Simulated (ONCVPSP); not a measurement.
# An ONCV potential for Cu, from input to tests

Do these settings give a usable potential? It is generated, then checked for transferability, scattering, ghosts and hardness.

Method: ONCVPSP 4.0.1.1 (patched build), PBEsol, scalar-relativistic.

## (1) Starting point

Typed settings, in words:

| Quantity | Value |
| --- | --- |
| element | copper (Cu, Z = 29) |
| type | optimised norm-conserving Vanderbilt (ONCV) |
| frozen core | [Ne] 3s2 |
| valence charge | 17 |
| reference configuration | 3p6 3d10 4s0.5 (charge +0.5) |
| partial waves | 4s: rc 2.40 bohr, ncon 3, nbas 6, qcut 3.4 1/bohr, 2 projectors, debl 2.3 Ha; 3p: rc 0.70 bohr, ncon 4, nbas 7, qcut 12.2 1/bohr, 3 projectors, debl 3.7 Ha; 3d: rc 1.10 bohr, ncon 4, nbas 9, qcut 13.4 1/bohr, 2 projectors, debl 1.2 Ha |
| local potential | polynomial inside 0.60 bohr (lpopt 5, dvloc0 0 Ha) |
| core correction | not asked for |

The nodes and maxima of the atom's own shells, from an earlier all-electron run, set the scale for the radii.

All-electron outer shells of the reference configuration (PBEsol, scalar-relativistic, ld1.x):

```csv
shell,level (eV),outermost node (bohr),outermost maximum (bohr)
3s,-118.48,0.29,0.61
3p,-76.09,0.26,0.62
3d,-9.14,–,0.60
4s,-8.06,0.89,2.19
4p,-3.33,0.97,3.07
```

## (2) Generation

Cu.dat

```
# ATOM AND REFERENCE CONFIGURATION
# atsym  z   nc   nv     iexc    psfile
  Cu 29.00    4    3  -116133      upf
#
#   n    l    f
    1    0    2.00
    2    0    2.00
    2    1    6.00
    3    0    2.00
    3    1    6.00
    3    2   10.00
    4    0    0.50
#
# PSEUDOPOTENTIAL AND OPTIMIZATION
# lmax
    2
#
#   l,   rc,      ep,       ncon, nbas, qcut
    0    2.40    0.00    3    6    3.40
    1    0.70    0.00    4    7   12.20
    2    1.10    0.00    4    9   13.40
#
# LOCAL POTENTIAL
# lloc, lpopt,  rc(5),   dvloc0
    4    5    0.60    0.00
#
# VANDERBILT-KLEINMAN-BYLANDER PROJECTORs
# l, nproj, debl
    0    2    2.30
    1    3    3.70
    2    2    1.20
#
# MODEL CORE CHARGE
# icmod, fcfact, rcfact
    0    0.00    0.00
#
# LOG DERIVATIVE ANALYSIS
# epsh1, epsh2, depsh
   -4.00    5.00    0.02
#
# OUTPUT GRID
# rlmax, drl
    6.00    0.01
#
# TEST CONFIGURATIONS
# ncnf
    4
# nvcnf
#   n    l    f
    3
    3    1    6.00
    3    2   10.00
    4    0    1.00
#
    3
    3    1    6.00
    3    2   10.00
    4    0    0.00
#
    3
    3    1    6.00
    3    2    9.00
    4    0    0.00
#
    3
    3    1    6.00
    3    2    8.00
    4    0    0.00
#
```

On the command line:

```console
oncvpsp.x < Cu.dat > Cu.out
```

The output, Cu.out (without the consistency checks and plot data):

```text
ONCVPSP  (Optimized Norm-Conservinng Vanderbilt PSeudopotential)
scalar-relativistic version 4.0.1.1, modified

#   n    l    f        energy (Ha)
    1    0    2.00    -3.2512317E+02
    2    0    2.00    -3.9152837E+01
    2    1    6.00    -3.3823709E+01
    3    0    2.00    -4.3539516E+00
    3    1    6.00    -2.7961878E+00
    3    2   10.00    -3.3606044E-01
    4    0    0.50    -2.9626268E-01

Reference configufation results
  iterations    39
  all-electron total energy (Ha)   -1.65337449D+03

Begin loop to  construct optimized pseudo wave functions
and semi-local pseudopoentials for all angular momenta

   Wellstate for l =  0  n =  6
     eigenvalue =   2.0037
     asymptotic potential =   2.5037
     half-point radius =  4.0455

Calculating optimized projector #   1

 for l=   0

    Fraction of norm inside rc  0.436297
    Optimizing pswf for qcut=   3.40 a_B^-1,  ecut=   5.78 Ha
    Residual kinetic energy error=  8.89D-05 Ha

    Energy error per electron        Cutoff
         Ha          eV             Ha
         0.01000     0.27211        2.55
         0.00100     0.02721        4.30
         0.00010     0.00272        5.84
         0.00001     0.00027       16.54

Calculating optimized projector #   2

 for l=   0

    Fraction of norm inside rc  0.159468
    Optimizing pswf for qcut=   3.40 a_B^-1,  ecut=   5.78 Ha
    Residual kinetic energy error=  4.77D-03 Ha

    Energy error per electron        Cutoff
         Ha          eV             Ha
         0.01000     0.27211        5.35
         0.00100     0.02721        8.12
         0.00010     0.00272       20.21
         0.00001     0.00027       28.80

   Wellstate for l =  1  n =  5
     eigenvalue =   0.9038
     asymptotic potential =   1.4038
     half-point radius =  4.1293

   Wellstate for l =  1  n =  6
     eigenvalue =   4.6038
     asymptotic potential =   5.1038
     half-point radius =  2.6514

Calculating optimized projector #   1

 for l=   1

    Fraction of norm inside rc  0.486427
    Optimizing pswf for qcut=  12.20 a_B^-1,  ecut=  74.41 Ha
    Residual kinetic energy error=  1.74D-03 Ha

    Energy error per electron        Cutoff
         Ha          eV             Ha
         0.01000     0.27211       34.58
         0.00100     0.02721       88.70
         0.00010     0.00272      268.13
         0.00001     0.00027      315.74

Calculating optimized projector #   2

 for l=   1

    Fraction of norm inside rc  0.021313
    Optimizing pswf for qcut=  12.20 a_B^-1,  ecut=  74.41 Ha
    Residual kinetic energy error=  1.18D-04 Ha

    Energy error per electron        Cutoff
         Ha          eV             Ha
         0.01000     0.27211       24.05
         0.00100     0.02721       34.27
         0.00010     0.00272       77.23
         0.00001     0.00027      349.78

Calculating optimized projector #   3

 for l=   1

    Fraction of norm inside rc  0.023302
    Optimizing pswf for qcut=  12.20 a_B^-1,  ecut=  74.41 Ha
    Residual kinetic energy error=  2.87D-04 Ha

    Energy error per electron        Cutoff
         Ha          eV             Ha
         0.01000     0.27211       28.74
         0.00100     0.02721       39.64
         0.00010     0.00272      139.18
         0.00001     0.00027      266.37

   Wellstate for l =  2  n =  4
     eigenvalue =   0.8639
     asymptotic potential =   1.3639
     half-point radius =  3.0031

Calculating optimized projector #   1

 for l=   2

    Fraction of norm inside rc  0.660469
    Optimizing pswf for qcut=  13.40 a_B^-1,  ecut=  89.75 Ha
    Residual kinetic energy error=  2.17D-05 Ha

    Energy error per electron        Cutoff
         Ha          eV             Ha
         0.01000     0.27211       63.64
         0.00100     0.02721       74.72
         0.00010     0.00272       83.52
         0.00001     0.00027      143.94

Calculating optimized projector #   2

 for l=   2

    Fraction of norm inside rc  0.099440
    Optimizing pswf for qcut=  13.40 a_B^-1,  ecut=  89.75 Ha
    Residual kinetic energy error=  1.04D-05 Ha

    Energy error per electron        Cutoff
         Ha          eV             Ha
         0.01000     0.27211       57.75
         0.00100     0.02721       71.35
         0.00010     0.00272       81.50
         0.00001     0.00027       90.19

Construct Vanderbilt / Kleinmman-Bylander projectors

B matrix Hermiticity error, ll=   0
   1   2   -9.1153E-05

  Orthonormal projector coefficients  1.1850E+01  5.9228E-01

B matrix Hermiticity error, ll=   1
   1   2   -4.0663E-04
   1   3    9.7667E-04
   2   3    1.1951E-04

  Orthonormal projector coefficients -3.8327E+02  1.7767E+01  2.4576E+00

B matrix Hermiticity error, ll=   2
   1   2    1.5612E-04

  Orthonormal projector coefficients -7.0906E+00 -4.7782E+00

Pseudoatom total energy -147.812445

Diagnostic tests using Vanderbilt-Kleinman-Bylander pseudopotentials
  1 or more projectors used as specified by nproj input data

   l    rcore       rmatch      e in        delta e   norm test  slope test

   0   2.4020046   2.4749346  -0.2962627   0.0000113   1.0000280   1.0002404
   0   2.4020046   2.4749346   2.0037373   0.0000564   1.0001240   1.0001240

   1   0.7004704   0.7217382  -2.7961878  -0.0000852   1.0002238   1.0003538
   1   0.7004704   0.7217382   0.9038122   0.0000853   1.0006085   1.0006085
   1   0.7004704   0.7217382   4.6038122   0.0000969   1.0008206   1.0008206

   2   1.1036626   1.1371722  -0.3360604  -0.0000051   1.0001366   1.0001397
   2   1.1036626   1.1371722   0.8639396  -0.0000075   1.0003094   1.0003094

 Testing for bound ghosts
   n   l    E NL Schr. Eq   E Basis Diag.   E Cutoff

       0                      -13.018145     21.71  WARNING - GHOST(-)
   1   0       -0.296251       -0.294184     21.71

       1                     -115.201354    614.58  WARNING - GHOST(-)
   2   1       -2.796273       -2.778013    614.58

   3   2       -0.336066       -0.321867    363.69

 Testing for highly-localized positive-energy ghosts
       l    <radius>/rc     E Basis Diag.   E Cutoff

       0        0.841959        4.519368     21.71  WARNING - GHOST(+)

       1        0.910571      171.565996    614.58  WARNING - GHOST(+)

Test configuration 0

   n   l     f        eae           eps        diff
   1   0  2.0000 -325.12316888
   2   0  2.0000  -39.15283676
   2   1  6.0000  -33.82370859
   3   0  2.0000   -4.35395164
   3   1  6.0000   -2.79618779   -2.79627294   -8.52D-05
   3   2 10.0000   -0.33606044   -0.33606557   -5.12D-06
   4   0  0.5000   -0.29626268   -0.29625139    1.13D-05

    Total energies and differences
      AE_ref= -1.65337449D+03  AE_tst= -1.65337449D+03  dif=  0.00D+00
      PS_ref= -1.47812445D+02  PS_tst= -1.47812445D+02  dif=  1.71D-13
      PSP excitation error= -1.71D-13

Test configuration 1

   n   l     f        eae           eps        diff
   1   0  2.0000 -324.97347039
   2   0  2.0000  -39.00749990
   2   1  6.0000  -33.67798976
   3   0  2.0000   -4.20429104
   3   1  6.0000   -2.64592314   -2.64659996   -6.77D-04
   3   2 10.0000   -0.18594224   -0.18600117   -5.89D-05
   4   0  1.0000   -0.16936025   -0.16915416    2.06D-04

    Total energies and differences
      AE_ref= -1.65337449D+03  AE_tst= -1.65349048D+03  dif= -1.16D-01
      PS_ref= -1.47812445D+02  PS_tst= -1.47928327D+02  dif= -1.16D-01
      PSP excitation error= -1.03D-04

Test configuration 2

   n   l     f        eae           eps        diff
   1   0  2.0000 -325.28907822
   2   0  2.0000  -39.31314948
   2   1  6.0000  -33.98450218
   3   0  2.0000   -4.51954537
   3   1  6.0000   -2.96243084   -2.96195204    4.79D-04
   3   2 10.0000   -0.50135177   -0.50148346   -1.32D-04

    Total energies and differences
      AE_ref= -1.65337449D+03  AE_tst= -1.65319260D+03  dif=  1.82D-01
      PS_ref= -1.47812445D+02  PS_tst= -1.47630434D+02  dif=  1.82D-01
      PSP excitation error= -1.18D-04

Test configuration 3

   n   l     f        eae           eps        diff
   1   0  2.0000 -325.91458699
   2   0  2.0000  -39.95090070
   2   1  6.0000  -34.62084051
   3   0  2.0000   -5.14282741
   3   1  6.0000   -3.58067272   -3.58108938   -4.17D-04
   3   2  9.0000   -1.08797326   -1.08802830   -5.50D-05

    Total energies and differences
      AE_ref= -1.65337449D+03  AE_tst= -1.65240935D+03  dif=  9.65D-01
      PS_ref= -1.47812445D+02  PS_tst= -1.46847036D+02  dif=  9.65D-01
      PSP excitation error= -2.60D-04

Test configuration 4

   n   l     f        eae           eps        diff
   1   0  2.0000 -326.68603921
   2   0  2.0000  -40.74244185
   2   1  6.0000  -35.41044705
   3   0  2.0000   -5.89243288
   3   1  6.0000   -4.32233233   -4.32506453   -2.73D-03
   3   2  8.0000   -1.79635582   -1.79609995    2.56D-04

    Total energies and differences
      AE_ref= -1.65337449D+03  AE_tst= -1.65097639D+03  dif=  2.40D+00
      PS_ref= -1.47812445D+02  PS_tst= -1.45414031D+02  dif=  2.40D+00
      PSP excitation error= -3.09D-04
```

Wall time 4.2 s (1 thread of AMD EPYC 9R45, shared host).

Partial waves on a coarse radial grid (AE all-electron, PS pseudo):

```tsv
r (bohr)	4s AE	4s PS	3d AE	3d PS
0.120	0.1353	0.0180	0.1523	0.0384
0.240	0.0779	0.0380	0.5047	0.2517
0.360	-0.1437	0.0619	0.7868	0.6157
0.480	-0.2632	0.0907	0.9340	0.9406
0.600	-0.2577	0.1253	0.9742	1.0759
0.720	-0.1726	0.1657	0.9499	1.0348
0.840	-0.0514	0.2116	0.8938	0.9259
0.960	0.0778	0.2618	0.8251	0.8288
1.080	0.2001	0.3151	0.7539	0.7538
1.200	0.3085	0.3696	0.6853	0.6852
1.320	0.4003	0.4237	0.6213	0.6212
1.440	0.4755	0.4755	0.5628	0.5628
1.560	0.5350	0.5231	0.5099	0.5098
1.680	0.5804	0.5649	0.4621	0.4620
1.800	0.6134	0.5996	0.4191	0.4190
1.920	0.6356	0.6259	0.3803	0.3803
2.040	0.6485	0.6433	0.3455	0.3454
2.160	0.6537	0.6518	0.3140	0.3140
2.280	0.6523	0.6520	0.2856	0.2856
2.400	0.6455	0.6455	0.2599	0.2599
2.520	0.6342	0.6342	0.2366	0.2366
2.640	0.6194	0.6194	0.2155	0.2155
2.760	0.6018	0.6018	0.1963	0.1963
2.880	0.5820	0.5820	0.1789	0.1789
3.000	0.5606	0.5606	0.1631	0.1630
3.120	0.5380	0.5380	0.1486	0.1486
```

## (3) Transferability, from the output's test configurations

Excitation and ionisation energies from 3p6 3d10 4s0.5, with the error of the potential.

```csv
valence configuration,charge,ΔE all-electron (eV),error AE − PS (meV)
3p6 3d10 4s1,0,-3.156,-2.8
3p6 3d10 4s0,+1,4.950,-3.2
3p6 3d9 4s0,+2,26.263,-7.1
3p6 3d8 4s0,+3,65.256,-8.4
```

## (4) Scattering by logarithmic derivatives

Taken from the files of the generation run. The phase is arctan(r·R′/R) of the radial function R, unwrapped, with energies in Ha. A pole is an energy at which the radial function vanishes at the test radius. The pseudo phase is shifted by a multiple of π to meet the all-electron one at the reference energy. Levels narrower than the energy grid can be missing from the poles. The last column is the largest difference on the grid between −0.5 and +0.5 Ha.

| channel | radius (bohr) | reference (Ha) | poles AE | poles PS | window around the reference with phases within 0.05 rad (Ha) | largest difference near zero (rad) |
| --- | --- | --- | --- | --- | --- | --- |
| s | 2.43 | -0.30 | 0.69 | 0.69, 4.19 | below 3.9 | 0.000 |
| p | 0.71 | -2.80 | none | none | the whole range | 0.000 |
| d | 1.12 | -0.34 | 1.16 | 1.16 | the whole range | 0.000 |

Phases (rad) along the scan:

```tsv
E (Ha)	s AE	s PS	d AE	d PS
-3.98	1.386	1.385	1.072	1.072
-3.50	1.368	1.367	1.010	1.009
-3.02	1.344	1.344	0.921	0.921
-2.54	1.311	1.311	0.787	0.787
-2.06	1.260	1.259	0.567	0.567
-1.58	1.168	1.167	0.185	0.185
-1.10	0.946	0.945	-0.373	-0.373
-0.62	0.047	0.046	-0.878	-0.878
-0.14	-1.156	-1.156	-1.190	-1.190
0.34	-1.465	-1.465	-1.378	-1.378
0.82	-1.603	-1.603	-1.502	-1.502
1.30	-1.718	-1.718	-1.595	-1.595
1.78	-1.894	-1.894	-1.672	-1.672
2.26	-2.493	-2.495	-1.743	-1.743
2.74	-4.034	-4.056	-1.814	-1.815
3.22	-4.434	-4.457	-1.893	-1.894
3.70	-4.561	-4.596	-1.988	-1.989
4.18	-4.626	-4.710	-2.112	-2.113
4.66	-4.670	-7.042	-2.285	-2.287
```

## (5) Convergence and ghost test

From the same output: the cutoffs (Ha) at which the residual kinetic energy of the hardest occupied pseudo-wave falls to 1 and 0.1 mHa per electron are 89 Ha and 268 Ha.

The program's own ghost test: GHOST(-) flagged for s at -354.2 eV, p at -3134.8 eV; GHOST(+) flagged for s at 123.0 eV, p at 4668.5 eV.

Cutoff (Ha) at which the first wave of each channel reaches a given error (Ha per electron):

```tsv
error	s	p	d
1.0e-02	2.6	34.6	63.6
3.2e-03	3.5	64.4	69.6
1.0e-03	4.3	88.7	74.7
3.2e-04	5.1	224.5	79.7
1.0e-04	5.8	268.1	83.5
3.2e-05	11.3	294.9	88.6
1.0e-05	16.5	315.7	143.9
```

## (6) What came out

| quantity | value |
| --- | --- |
| cutoffs for 1 and 0.1 mHa per electron, occupied waves | 89 Ha and 268 Ha |
| bound ghosts | s at -354.24 eV, p at -3134.79 eV |
| GHOST(+) flags | s at 123 eV, p at 4669 eV |
| largest test error (AE − PS) | -8.4 meV, for 3p6 3d8 4s0 |
| largest phase difference near zero energy, channels read | 0.000 rad |

It has a bound ghost (s, p), a state that the atom doesn't have, and that rules the file out. By total energies transferability is good: the largest error is 8.4 meV on 65.3 eV, for 3p6 3d8 4s0. Atomic tests can pass in spite of a ghost, since they solve only for the levels asked. The potential is very hard: the looser tolerance needs 89 Ha. The tighter tolerance needs 268 Ha, and converged work needs a cutoff nearer that. At the looser tolerance the 3p wave is the slowest; 3d needs 75 Ha. Near zero energy the phases of the channels with partial waves agree within 0.001 rad. The program also flags highly localised states, GHOST(+) (s, p).
